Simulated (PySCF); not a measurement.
# C8H8: runs on many settings, part 2 of 2

PySCF 2.14.0. Atoms count from 0. Earlier steps stand in the parts before.

## Step 6: J couplings: PBE0/6-31G-J

Job settings and geometry (Å):

```
{"job": {"kind": "j", "xc": "PBE0", "basis": "6-31G-J"}, "charge": 0, "multiplicity": 1}
C      2.568848     3.094528    -1.560480
C      1.453200     2.396407    -1.764288
C      0.972478     1.428914    -0.867263
C      0.550340     0.591492    -0.101128
C      0.089631    -0.369606     0.803251
C     -0.980785    -1.154656     0.581696
C     -1.440752    -2.138993     1.522502
C     -2.499999    -2.919862     1.317172
H      2.913469     3.827849    -2.269141
H      3.170299     2.949721    -0.678487
H      0.855052     2.550303    -2.655061
H      0.653591    -0.462266     1.724908
H     -1.535629    -1.056563    -0.342431
H     -0.874573    -2.226206     2.441964
H     -2.821489    -3.648081     2.041135
H     -3.081280    -2.854038     0.412267
```

Method: PBE0/6-31G-J indirect spin-spin coupling, non-relativistic, gas phase.

Log:

```text
coarse grid: 13648 points
cycle   1  E = -309.1818823120  dE =  1.189e+00  |g| = 3.404e-01  |ddm| = 4.469e+00
cycle   2  E = -309.1949368299  dE = -1.305e-02  |g| = 2.708e-01  |ddm| = 7.878e-01
cycle   3  E = -309.2139386747  dE = -1.900e-02  |g| = 6.268e-02  |ddm| = 3.462e-01
cycle   4  E = -309.2144733905  dE = -5.347e-04  |g| = 4.683e-02  |ddm| = 1.303e-01
cycle   5  E = -309.2150940863  dE = -6.207e-04  |g| = 1.035e-02  |ddm| = 5.818e-02
cycle   6  E = -309.2151209256  dE = -2.684e-05  |g| = 2.187e-03  |ddm| = 1.364e-02
cycle   7  E = -309.2151220232  dE = -1.098e-06  |g| = 8.560e-04  |ddm| = 3.412e-03
final grid: 132640 points
cycle   8  E = -309.1452771007  dE = -1.223e-04  |g| = 8.441e-03  |ddm| = 4.640e-02
cycle   9  E = -309.1452806715  dE = -3.571e-06  |g| = 6.777e-03  |ddm| = 1.567e-02
cycle  10  E = -309.1452919100  dE = -1.124e-05  |g| = 1.910e-03  |ddm| = 8.785e-03
cycle  11  E = -309.1452926985  dE = -7.885e-07  |g| = 8.363e-04  |ddm| = 3.118e-03
cycle  12  E = -309.1452928686  dE = -1.701e-07  |g| = 2.253e-04  |ddm| = 1.035e-03
cycle  13  E = -309.1452928822  dE = -1.359e-08  |g| = 4.851e-05  |ddm| = 3.138e-04
cycle  14  E = -309.1452928828  dE = -5.964e-10  |g| = 6.506e-06  |ddm| = 5.498e-05
converged SCF energy = -309.1452928828

Indirect spin-spin couplings (Hz)
  i      j    bonds     total        FC       PSO       DSO        SD
  0 C    1 C    1     77.190    86.388    -9.349     0.150         -
  0 C    2 C    2     -4.633    -5.020     0.427    -0.041         -
  0 C    3 C    3      5.691     6.732    -0.967    -0.074         -
  0 C    4 C    4     -4.467    -4.430     0.003    -0.040         -
  0 C    5 C    5      4.850     4.638     0.247    -0.035         -
  0 C    6 C    6     -2.120    -2.105     0.011    -0.025         -
  0 C    7 C    7      1.743     1.773    -0.005    -0.024         -
  0 C    8 H    1    161.101   160.258     0.212     0.631         -
  0 C    9 H    1    162.307   161.490     0.156     0.661         -
  0 C   10 H    2     -5.777    -3.922    -1.296    -0.560         -
  0 C   11 H    5      4.497     4.645    -0.039    -0.109         -
  0 C   12 H    6     -2.004    -1.979     0.094    -0.119         -
  0 C   13 H    7      0.684     0.742     0.030    -0.088         -
  0 C   14 H    8     -1.509    -1.441     0.032    -0.100         -
  0 C   15 H    8     -1.448    -1.400     0.028    -0.076         -
  1 C    2 C    1     97.281    99.914    -2.862     0.228         -
  1 C    3 C    2     11.526    12.111    -0.466    -0.120         -
  1 C    4 C    3      5.061     5.039     0.081    -0.058         -
  1 C    5 C    4     -4.481    -4.445    -0.004    -0.032         -
  1 C    6 C    5      2.279     2.308     0.000    -0.028         -
  1 C    7 C    6     -1.939    -1.922     0.007    -0.023         -
  1 C    8 H    2     -2.997    -1.047    -1.431    -0.519         -
  1 C    9 H    2     -6.407    -4.398    -1.500    -0.508         -
  1 C   10 H    1    163.565   162.153     0.517     0.895         -
  1 C   11 H    4     -3.914    -3.750     0.049    -0.213         -
  1 C   12 H    5      2.064     2.124    -0.018    -0.042         -
  1 C   13 H    6     -0.898    -0.810     0.031    -0.119         -
  1 C   14 H    7      1.499     1.578     0.032    -0.110         -
  1 C   15 H    7      1.482     1.526     0.007    -0.052         -
  2 C    3 C    1    193.352   188.075     5.090     0.186         -
  2 C    4 C    2     11.429    12.092    -0.546    -0.117         -
  2 C    5 C    3      6.129     7.146    -0.960    -0.058         -
  2 C    6 C    4     -2.251    -2.245     0.042    -0.049         -
  2 C    7 C    5      2.669     2.678     0.029    -0.038         -
  2 C    8 H    3     18.839    19.123     0.198    -0.482         -
  2 C    9 H    3     12.671    12.578     0.044     0.049         -
  2 C   10 H    2     -3.333    -2.751    -0.346    -0.236         -
  2 C   11 H    3      6.932     6.778     0.526    -0.372         -
  2 C   12 H    4     -2.881    -2.617    -0.202    -0.062         -
  2 C   13 H    5      0.976     1.062     0.102    -0.188         -
  2 C   14 H    6     -2.079    -2.005     0.089    -0.164         -
  2 C   15 H    6     -2.067    -2.008     0.030    -0.089         -
  3 C    4 C    1    100.884   103.712    -3.067     0.239         -
  3 C    5 C    2     -4.269    -4.567     0.310    -0.012         -
  3 C    6 C    3     12.969    12.878     0.144    -0.053         -
  3 C    7 C    4     -3.182    -3.146     0.011    -0.046         -
  3 C    8 H    4     -1.684    -1.341     0.016    -0.359         -
  3 C    9 H    4     -3.041    -2.742    -0.207    -0.092         -
  3 C   10 H    3      6.402     6.236     0.553    -0.387         -
  3 C   11 H    2     -4.649    -4.054    -0.385    -0.209         -
  3 C   12 H    3     11.040    10.919     0.007     0.113         -
  3 C   13 H    4     -2.079    -2.027     0.139    -0.191         -
  3 C   14 H    5      3.333     3.453     0.082    -0.202         -
  3 C   15 H    5      2.926     2.973     0.055    -0.101         -
  4 C    5 C    1     78.387    86.975    -8.802     0.213         -
  4 C    6 C    2     -0.331    -0.289    -0.024    -0.018         -
  4 C    7 C    3     11.261    10.739     0.606    -0.084         -
  4 C    8 H    5      2.217     2.365     0.053    -0.202         -
  4 C    9 H    5      2.385     2.453    -0.016    -0.051         -
  4 C   10 H    4     -3.680    -3.515     0.050    -0.215         -
  4 C   11 H    1    163.022   161.518     0.519     0.984         -
  4 C   12 H    2     -3.753    -2.049    -1.335    -0.368         -
  4 C   13 H    3      7.014     7.184    -0.233     0.062         -
  4 C   14 H    4     -2.420    -2.324     0.211    -0.307         -
  4 C   15 H    4     -3.521    -3.521     0.259    -0.259         -
  5 C    6 C    1     58.266    61.248    -3.204     0.223         -
  5 C    7 C    2     -1.832    -1.975     0.187    -0.044         -
  5 C    8 H    6     -2.234    -2.160     0.074    -0.149         -
  5 C    9 H    6     -2.355    -2.339     0.086    -0.102         -
  5 C   10 H    5      4.151     4.290    -0.056    -0.082         -
  5 C   11 H    2     -6.432    -4.661    -1.382    -0.389         -
  5 C   12 H    1    159.310   158.207     0.106     0.997         -
  5 C   13 H    2      1.281     2.059    -0.518    -0.260         -
  5 C   14 H    3     16.353    16.732     0.103    -0.482         -
  5 C   15 H    3     11.893    12.007    -0.136     0.022         -
  6 C    7 C    1     74.061    83.280    -9.371     0.152         -
  6 C    8 H    7      1.433     1.505     0.042    -0.113         -
  6 C    9 H    7      1.462     1.505     0.022    -0.064         -
  6 C   10 H    6     -1.154    -1.086     0.035    -0.102         -
  6 C   11 H    3     10.643    10.739    -0.156     0.060         -
  6 C   12 H    2      0.984     1.756    -0.502    -0.270         -
  6 C   13 H    1    153.693   152.454     0.291     0.949         -
  6 C   14 H    2     -4.104    -2.087    -1.499    -0.518         -
  6 C   15 H    2     -5.538    -3.434    -1.605    -0.498         -
  7 C    8 H    8     -1.353    -1.290     0.036    -0.100         -
  7 C    9 H    8     -1.334    -1.281     0.027    -0.079         -
  7 C   10 H    7      0.903     0.950     0.028    -0.075         -
  7 C   11 H    4     -3.159    -3.137     0.267    -0.289         -
  7 C   12 H    3      6.913     7.151    -0.202    -0.036         -
  7 C   13 H    2     -2.436    -0.514    -1.399    -0.524         -
  7 C   14 H    1    161.361   160.422     0.299     0.640         -
  7 C   15 H    1    157.398   156.452     0.268     0.679         -
  8 H    9 H    2     -4.468    -2.500     1.515    -3.483         -
  8 H   10 H    3     13.734    14.458     0.026    -0.751         -
  8 H   11 H    6     -1.500    -1.021     0.223    -0.702         -
  8 H   12 H    7      1.036     1.351     0.167    -0.483         -
  8 H   13 H    8     -0.812    -0.538     0.163    -0.437         -
  8 H   14 H    9      0.808     1.067     0.145    -0.404         -
  8 H   15 H    9      0.828     1.030     0.111    -0.312         -
  9 H   10 H    3     18.389    20.885     0.819    -3.315         -
  9 H   11 H    6     -1.484    -1.467    -0.098     0.081         -
  9 H   12 H    7      1.069     1.359     0.157    -0.447         -
  9 H   13 H    8     -0.633    -0.536     0.055    -0.151         -
  9 H   14 H    9      0.849     1.059     0.110    -0.319         -
  9 H   15 H    9      0.838     1.022     0.097    -0.281         -
 10 H   11 H    5      4.181     4.861     0.365    -1.046         -
 10 H   12 H    6     -1.147    -1.152    -0.104     0.109         -
 10 H   14 H    8     -0.992    -0.731     0.142    -0.403         -
 10 H   15 H    8     -0.798    -0.727     0.023    -0.093         -
 11 H   12 H    3     16.546    18.817     0.836    -3.108         -
 11 H   13 H    4     -0.758    -1.692    -0.617     1.551         -
 11 H   14 H    5      1.864     2.371     0.352    -0.859         -
 11 H   15 H    5      1.560     2.281     0.498    -1.218         -
 12 H   13 H    3     10.890    12.879     0.958    -2.946         -
 12 H   14 H    4     -3.384    -2.223     0.538    -1.698         -
 12 H   15 H    4     -1.427    -2.153    -0.613     1.339         -
 13 H   14 H    3     12.357    13.144    -0.129    -0.659         -
 13 H   15 H    3     17.222    19.824     0.668    -3.270         -
 14 H   15 H    2     -5.185    -3.275     1.525    -3.435         -
```

Run time: 19 s. Hardware: 1 thread of Arm Neoverse V2, shared host; peak memory 0.83 GiB.

The run ended normally, but its values are not to be used for the molecule: the state lies near a triplet instability (lowest triplet Hessian root 0.034 Eh), which can inflate the couplings, so they are set aside. Its HOMO lies at -5.91 eV, against -5.29 eV in step 2 (KT2/pcSseg-1), a different level, so the two don't compare directly.

## Step 7: Outcome

The summary covers parts 1 to 2.

| quantity | value |
| --- | --- |
| largest coupling of the table (KT2/pcSseg-1) | ¹J(C,C) C2–C3, 177.9 Hz |
| ¹³C shifts against TMS (revPBE/pcSseg-1, tetrahydrofuran) | 149.6, 142.8, 133.5, 125.7, 121.6, 115.9, 105.5, 102.3 ppm |
| ¹H shifts against TMS (revPBE/pcSseg-1, tetrahydrofuran) | 6.92, 6.79, 6.45, 6.17, 6.10, 5.96, 5.73, 5.64 ppm |
| lowest singlet (PBE0/IGLO-II) | 3.90 eV (318 nm), f = 1.308 |
| property runs in this session | 5, of which 1 failed and 1 gave unsound results |

In words: Single values in the summary come from the first sound run of each kind (KT2/pcSseg-1; revPBE/pcSseg-1; PBE0/IGLO-II), which need not be the best level. In the run at KT2/pcSseg-1, the largest coupling of the table is C2–C3, 177.9 Hz, of which the Fermi-contact term gives 174.0 Hz. Couplings across rotatable bonds belong to this one conformer; where others are populated, the observed values are averages. At revPBE/pcSseg-1: Shielding is most anisotropic at C0 (span 226 ppm, paramagnetic term -202 ppm). The lowest singlet, at 3.90 eV, is HOMO→LUMO 0.97 and is bright. Couplings from bases without tight functions are rough.
